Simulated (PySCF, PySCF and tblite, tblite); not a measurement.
# C₇H₇BF+: a path driven as rotation about a bond, and NMR exchange

How fast is rotation about a bond in C₇H₇BF+ (`[CH2+]c1cccc(BF)c1`), and when do the exchanging lines merge?

Programs: PySCF 2.14.0 with density-fitted response routines of our own, and tblite 0.8.0. All values are computed, except where a source is named. Atoms count from 0 throughout.

## 1. The molecule as given

16 atoms, charge 1, multiplicity 1; geometry from: force field or distance geometry start.

Bonds of the start (Å): B6–F7 1.44, B6–H14 1.19, C0–C1 1.48, C0–H10 1.08, C0–H9 1.07, C1–C2 1.40, C1–C8 1.40, C2–C3 1.41, C2–H11 1.07, C3–C4 1.40, C3–H12 1.08, C4–C5 1.40, C4–H13 1.08, C5–B6 1.56, C5–C8 1.41, C8–H15 1.08.

## 2. GFN2-xTB relaxation, start minimum

What the job is given:

```
{"job": {"xc": "GFN2-xTB", "basis": "xTB", "kind": "relax"}, "charge": 1, "multiplicity": 1}
C      2.555100    -0.798700     0.326500
C      1.227300    -0.146700     0.199700
C      1.100500     1.213000     0.488100
C     -0.159900     1.837700     0.364000
C     -1.276800     1.082400    -0.007100
C     -1.151600    -0.285400    -0.295000
B     -2.404100    -1.114500    -0.730500
F     -2.284400    -2.524400    -1.012700
C      0.115500    -0.903300    -0.178100
H      3.412300    -0.226400     0.631000
H      2.662100    -1.852800     0.115300
H      1.943700     1.805000     0.787500
H     -0.268200     2.887600     0.596100
H     -2.233000     1.576500    -0.098700
H     -3.463100    -0.584700    -0.818000
H      0.217300    -1.956500    -0.379700
```

Launch:

```sh
$ OMP_NUM_THREADS=1 python ens_run.py task.json out
```

One launch serves the whole session.

What it wrote:

```text
step      E/eV     max force
  0    -653.74821    4.910
  1    -654.32428    1.948
  2    -654.41278    1.000
  3    -654.43802    0.502
  4    -654.45892    0.414
  5    -654.47056    0.351
  6    -654.47778    0.173
  7    -654.48088    0.170
  8    -654.48373    0.145
  9    -654.48527    0.106
 10    -654.48598    0.054
 11    -654.48628    0.045
 12    -654.48658    0.048
 13    -654.48700    0.065
 14    -654.48746    0.064
 15    -654.48780    0.041
 16    -654.48802    0.038
 17    -654.48821    0.040
 18    -654.48845    0.044
 19    -654.48875    0.046
 20    -654.48910    0.046
 21    -654.48942    0.047
 22    -654.48964    0.031
 23    -654.48975    0.021
 24    -654.48980    0.019
 25    -654.48983    0.018
 26    -654.48986    0.014
 27    -654.48989    0.013
 28    -654.48992    0.012
 29    -654.48994    0.010
 30    -654.48996    0.011
 31    -654.48998    0.010
 32    -654.48999    0.010
 33    -654.49001    0.008
 34    -654.49002    0.007
 35    -654.49003    0.006
 36    -654.49003    0.005
 37    -654.49003    0.004
 38    -654.49004    0.004
 39    -654.49004    0.002
```

Relaxing gained 0.742 eV and moved the atoms by 0.06 Å on average (rms).

## 3. Relaxed scan, rotation

What the job is given:

```
{"job": {"xc": "GFN2-xTB", "basis": "xTB", "coordinate": [["t", [2, 1, 0, 9], 0.25], ["t", [2, 1, 0, 10], 0.25], ["t", [8, 1, 0, 9], 0.25], ["t", [8, 1, 0, 10], 0.25]], "kind": "drive"}, "charge": 1, "multiplicity": 1}
C      2.470458    -0.772746     0.318422
C      1.256674    -0.159577     0.213821
C      1.108736     1.243525     0.495651
C     -0.119991     1.836423     0.382637
C     -1.232205     1.078569    -0.006606
C     -1.146876    -0.300082    -0.295480
B     -2.416857    -1.148888    -0.736050
F     -2.212747    -2.410645    -0.973938
C      0.090884    -0.901438    -0.182280
H      3.356168    -0.228204     0.614480
H      2.591060    -1.826201     0.108527
H      1.978430     1.810116     0.794779
H     -0.240602     2.888894     0.592146
H     -2.194812     1.564245    -0.089772
H     -3.492047    -0.708470    -0.852875
H      0.196128    -1.956578    -0.394873
```

What it wrote:

```text
point  coordinate     E/eV
  0     14.200     -654.44553
  1     28.500     -654.31979
  2     42.900     -654.12032
  3     57.800     -653.87872
  4     73.400     -653.64681
  5     90.000     -653.53042
  6    106.600     -653.64715
  7    122.100     -653.87725
  8    137.000     -654.11959
  9    151.500     -654.31942
 10    165.800     -654.44457
 11    180.000     -654.48928
```

The highest point is number 5, 21.1 kcal/mol above the first.

## 4. Nudged elastic band, leg 1

Changed since step 3:

```diff
@@ -1,2 +1,2 @@
-{"job": {"xc": "GFN2-xTB", "basis": "xTB", "coordinate": [["t", [2, 1, 0, 9], 0.25], ["t", [2, 1, 0, 10], 0.25], ["t", [8, 1, 0, 9], 0.25], ["t", [8, 1, 0, 10], 0.25]], "kind": "drive"}, "charge": 1, "multiplicity": 1}
+{"job": {"xc": "GFN2-xTB", "basis": "xTB", "kind": "neb"}, "charge": 1, "multiplicity": 1}
 C      2.470458    -0.772746     0.318422
```

What it wrote:

```text
image   E - E0 / eV
  0       0.0000
  1       0.1762
  2       0.6331
  3       0.9597
  4       0.5249
  5       0.1258
  6       0.0000
```

The highest point is number 3, 22.1 kcal/mol above the first.

## 5. Saddle search, leg 1

What the job is given:

```
{"job": {"xc": "GFN2-xTB", "basis": "xTB", "kind": "saddle"}, "charge": 1, "multiplicity": 1}
C      2.404984    -0.860168     0.282764
C      1.278656    -0.026017     0.226569
C      1.091007     1.333344     0.409223
C     -0.160189     1.905713     0.278260
C     -1.251046     1.121288    -0.048112
C     -1.083279    -0.249064    -0.235312
B     -2.301939    -1.195942    -0.609125
F     -2.088304    -2.462454    -0.753057
C      0.157129    -0.852281    -0.095837
H      2.654367    -1.402360     1.187921
H      2.973883    -1.104277    -0.607549
H      1.947847     1.935263     0.670286
H     -0.284059     2.965184     0.440483
H     -2.228267     1.564066    -0.148827
H     -3.377167    -0.759464    -0.753373
H      0.266378    -1.912831    -0.244315
```

What it wrote:

```text
step      E/eV     max force
  0    -653.53035   0.0457
  1    -653.53229   0.0830
  2    -653.53265   0.0214
  3    -653.53251   0.1307
  4    -653.53286   0.0299
  5    -653.53289   0.0249
  6    -653.53290   0.0000
lowest wavenumbers (cm-1): -512.6 45.3 71.5 168.4 184.6 237.9
```

Point group Cs; 1 imaginary mode, 513i cm⁻¹, carried by H9, H10, C8. Steps downhill from it reached both ends.

## 6. Shieldings, start: PBE0/pcSseg-1 in acetone

What the job is given:

```
{"job": {"kind": "nmr", "xc": "PBE0", "basis": "pcSseg-1", "solvent": "acetone", "pop": false}, "charge": 1, "multiplicity": 1}
C      2.470458    -0.772746     0.318422
C      1.256674    -0.159577     0.213821
C      1.108736     1.243525     0.495651
C     -0.119991     1.836423     0.382637
C     -1.232205     1.078569    -0.006606
C     -1.146876    -0.300082    -0.295480
B     -2.416857    -1.148888    -0.736050
F     -2.212747    -2.410645    -0.973938
C      0.090884    -0.901438    -0.182280
H      3.356168    -0.228204     0.614480
H      2.591060    -1.826201     0.108527
H      1.978430     1.810116     0.794779
H     -0.240602     2.888894     0.592146
H     -2.194812     1.564245    -0.089772
H     -3.492047    -0.708470    -0.852875
H      0.196128    -1.956578    -0.394873
```

What it wrote:

```text
coarse grid: 14120 points
cycle   1  E = -394.8795026841  dE =  1.537e+00  |g| = 4.443e-01  |ddm| = 3.920e+00
cycle   2  E = -394.8530202355  dE =  2.648e-02  |g| = 6.331e-01  |ddm| = 8.060e-01
cycle   3  E = -394.9168140479  dE = -6.379e-02  |g| = 3.685e-02  |ddm| = 4.460e-01
cycle   4  E = -394.9169143386  dE = -1.003e-04  |g| = 2.865e-02  |ddm| = 4.730e-02
cycle   5  E = -394.9171077484  dE = -1.934e-04  |g| = 4.163e-03  |ddm| = 2.317e-02
cycle   6  E = -394.9171110092  dE = -3.261e-06  |g| = 2.332e-03  |ddm| = 5.366e-03
final grid: 138872 points
cycle   7  E = -394.9740707712  dE = -5.902e-05  |g| = 6.830e-03  |ddm| = 4.752e-02
cycle   8  E = -394.9740679101  dE =  2.861e-06  |g| = 7.549e-03  |ddm| = 1.274e-02
cycle   9  E = -394.9740819189  dE = -1.401e-05  |g| = 1.818e-03  |ddm| = 7.206e-03
cycle  10  E = -394.9740828520  dE = -9.331e-07  |g| = 1.972e-04  |ddm| = 1.764e-03
cycle  11  E = -394.9740828607  dE = -8.665e-09  |g| = 6.990e-05  |ddm| = 2.133e-04
cycle  12  E = -394.9740828616  dE = -9.176e-10  |g| = 3.036e-05  |ddm| = 6.561e-05
converged SCF energy = -394.9740828616

GIAO shielding tensors (ppm)
atom      isotropic    diamagn.    paramagn.     s11        s22        s33       span
  0 C      -34.761     248.784    -283.545   -145.018   -110.633    151.368    296.387
  1 C       39.677     261.938    -222.261    -52.799    -11.893    183.722    236.522
  2 C       17.907     250.516    -232.609    -89.995    -20.090    163.807    253.801
  3 C       46.423     253.597    -207.174    -61.983     23.552    177.700    239.683
  4 C        2.832     252.288    -249.457   -116.123    -49.510    174.129    290.252
  5 C       40.950     257.503    -216.553    -50.496    -12.247    185.594    236.090
  6 B       53.933     192.025    -138.092     14.262     61.044     86.491     72.229
  7 F      202.749     467.721    -264.972     11.289     95.152    501.806    490.517
  8 C       13.242     253.398    -240.156    -96.031    -29.988    165.746    261.778
  9 H       21.590      27.140      -5.550     16.247     21.788     26.736     10.489
 10 H       21.591      27.892      -6.301     16.108     21.684     26.982     10.874
 11 H       22.365      30.542      -8.177     19.849     20.965     26.282      6.433
 12 H       22.960      28.950      -5.990     20.118     22.650     26.113      5.995
 13 H       21.815      30.264      -8.449     19.235     19.943     26.268      7.033
 14 H       25.792      28.287      -2.495     23.529     26.299     27.549      4.020
 15 H       22.039      32.997     -10.958     18.850     19.629     27.638      8.789
```

Wall time 22 s (1 thread of AMD EPYC 7B13, shared host); peak memory 1 GiB.

This run: HOMO -9.01 eV, LUMO -4.83 eV.

## 7. Shieldings, saddle of leg 1: PBE0/pcSseg-1 in acetone

What the job is given:

```
{"job": {"kind": "nmr", "xc": "PBE0", "basis": "pcSseg-1", "solvent": "acetone", "pop": false}, "charge": 1, "multiplicity": 1}
C      2.321179    -0.905848     0.269149
C      1.289071     0.040716     0.237611
C      1.101311     1.388667     0.422438
C     -0.162384     1.943178     0.285850
C     -1.229714     1.126794    -0.037741
C     -1.051971    -0.242572    -0.227834
B     -2.249369    -1.213410    -0.599769
F     -1.992307    -2.472585    -0.757808
C      0.204095    -0.828805    -0.097756
H      2.523700    -1.486369     1.162317
H      2.845738    -1.195103    -0.634699
H      1.953334     2.001730     0.674491
H     -0.306823     3.001574     0.431510
H     -2.216190     1.548955    -0.146099
H     -3.339810    -0.815290    -0.730643
H      0.310140    -1.891632    -0.251016
```

What it wrote:

```text
coarse grid: 14120 points
cycle   1  E = -394.7845435802  dE =  1.723e+00  |g| = 5.376e-01  |ddm| = 3.946e+00
cycle   2  E = -394.6504079701  dE =  1.341e-01  |g| = 9.273e-01  |ddm| = 1.271e+00
cycle   3  E = -394.8492819074  dE = -1.989e-01  |g| = 9.760e-02  |ddm| = 8.679e-01
cycle   4  E = -394.8508073553  dE = -1.525e-03  |g| = 7.145e-02  |ddm| = 1.585e-01
cycle   5  E = -394.8520528447  dE = -1.245e-03  |g| = 1.459e-02  |ddm| = 6.797e-02
cycle   6  E = -394.8521078620  dE = -5.502e-05  |g| = 3.211e-03  |ddm| = 1.538e-02
cycle   7  E = -394.8521103741  dE = -2.512e-06  |g| = 1.440e-03  |ddm| = 3.756e-03
final grid: 138872 points
cycle   8  E = -394.9090037520  dE = -5.827e-05  |g| = 6.707e-03  |ddm| = 4.831e-02
cycle   9  E = -394.9089999545  dE =  3.798e-06  |g| = 7.733e-03  |ddm| = 1.483e-02
cycle  10  E = -394.9090153594  dE = -1.540e-05  |g| = 1.735e-03  |ddm| = 8.170e-03
cycle  11  E = -394.9090161360  dE = -7.766e-07  |g| = 3.213e-04  |ddm| = 1.605e-03
cycle  12  E = -394.9090161618  dE = -2.578e-08  |g| = 9.547e-05  |ddm| = 3.729e-04
cycle  13  E = -394.9090161640  dE = -2.208e-09  |g| = 2.742e-05  |ddm| = 9.622e-05
cycle  14  E = -394.9090161642  dE = -1.839e-10  |g| = 8.834e-06  |ddm| = 3.016e-05
converged SCF energy = -394.9090161642

GIAO shielding tensors (ppm)
atom      isotropic    diamagn.    paramagn.     s11        s22        s33       span
  0 C     -141.154     253.858    -395.013   -310.359   -270.322    157.218    467.577
  1 C       13.087     265.366    -252.279   -103.987     48.497     94.751    198.738
  2 C       67.183     246.547    -179.364    -40.718     53.734    188.531    229.249
  3 C       51.605     254.146    -202.542    -60.501     25.441    189.873    250.375
  4 C       36.284     252.204    -215.920    -82.205      6.971    184.086    266.292
  5 C       53.704     256.390    -202.687    -39.932      2.679    198.363    238.295
  6 B       53.835     192.434    -138.598     15.543     61.136     84.827     69.284
  7 F      209.899     468.334    -258.435     28.020    111.526    490.151    462.131
  8 C      106.963     262.321    -155.358     11.831     74.568    234.490    222.659
  9 H       18.012      25.934      -7.922      7.102     22.622     24.313     17.211
 10 H       18.012      25.933      -7.921      7.102     22.621     24.312     17.210
 11 H       23.254      29.443      -6.189     19.263     24.446     26.054      6.791
 12 H       23.030      29.136      -6.106     19.794     23.262     26.036      6.242
 13 H       22.775      30.861      -8.085     19.549     22.695     26.082      6.534
 14 H       25.659      28.570      -2.911     23.040     25.757     28.179      5.139
 15 H       24.665      33.731      -9.066     18.196     25.240     30.559     12.363
```

Wall time 23 s (1 thread of AMD EPYC 7B13, shared host); peak memory 1 GiB.

This run: HOMO -8.48 eV, LUMO -5.27 eV.

[end of part 1 of 2]
